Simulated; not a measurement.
This script makes the interaction energy of a dimer with the counterpoise correction of CH3ClSi, SMILES C[Si]Cl with the program through its Python package.

`ch3clsi_dimer.py`
```python
"""Interaction energy of two CH3ClSi molecules, with the counterpoise correction."""

import dft as az

FIRST = [
    ("C", (-0.4053, 0.3527, -0.1702)),
    ("Si", (0.2712, -0.6247, 1.1695)),
    ("Cl", (1.8945, -1.6006, 0.4397)),
    ("H", (0.3348, 1.1508, -0.5547)),
    ("H", (-1.3385, 0.9296, 0.1479)),
    ("H", (-0.7566, -0.2076, -1.0322)),
]
SECOND = [
    ("C", (1.0184, 1.4184, -4.4633)),
    ("Si", (-0.3947, 2.0674, -3.5747)),
    ("Cl", (-1.3032, 3.4128, -4.7932)),
    ("H", (0.7179, 0.8629, -5.4296)),
    ("H", (1.6033, 0.6579, -3.8432)),
    ("H", (1.7824, 2.1438, -4.729)),
]

def energy(atoms, ghosts=()):
    molecule = az.Crystal.molecule()
    for symbol, xyz in atoms:
        molecule = molecule.atom(symbol, xyz)
    calc = (
        molecule.calculation()
        .basis(gaussian="def2-SVPD")
        .functional("PBE0", dispersion="d4")
        .scf(lower_state_search="light")
    )
    deck = calc.input()
    if ghosts:
        deck = deck.set(az.key.basis.gaussian.ghost_atoms, [{"symbol": s, "position_ang": list(xyz)} for s, xyz in ghosts])
    return az.Session.from_dict(deck).plan().execute().report["free_energy_ev"]

# monomers in their own basis and in the basis of the dimer
both = energy(FIRST + SECOND)
alone = energy(FIRST) + energy(SECOND)
ghosted = energy(FIRST, SECOND) + energy(SECOND, FIRST)
print(f"dimer {both:.6f} eV")
print(f"interaction, uncorrected   {(both - alone):8.3f} eV")
print(f"interaction, counterpoise  {(both - ghosted):8.3f} eV")
print(f"basis-set superposition    {(alone - ghosted):8.3f} eV")
```

How large is the interaction at this pose, and how much of it is basis-set superposition?

Uncorrected it is -0.066 eV, with the counterpoise correction -0.031 eV; the difference, 0.035 eV, is the superposition error.

The output:

`python ch3clsi_dimer.py` gives:
```text
dimer -42941.003702 eV
interaction, uncorrected     -0.066 eV
interaction, counterpoise    -0.031 eV
basis-set superposition       0.035 eV
```

What to keep in mind:
- The settings weren't tested for convergence.
- The dimer is a generated trial pose of unrelaxed monomers, not a minimum, so the figure is no binding energy, and the basis set is small.
- The whole script took 25 s on 1 thread of Arm Neoverse V2, on a shared host, peak memory 0.57 GiB.
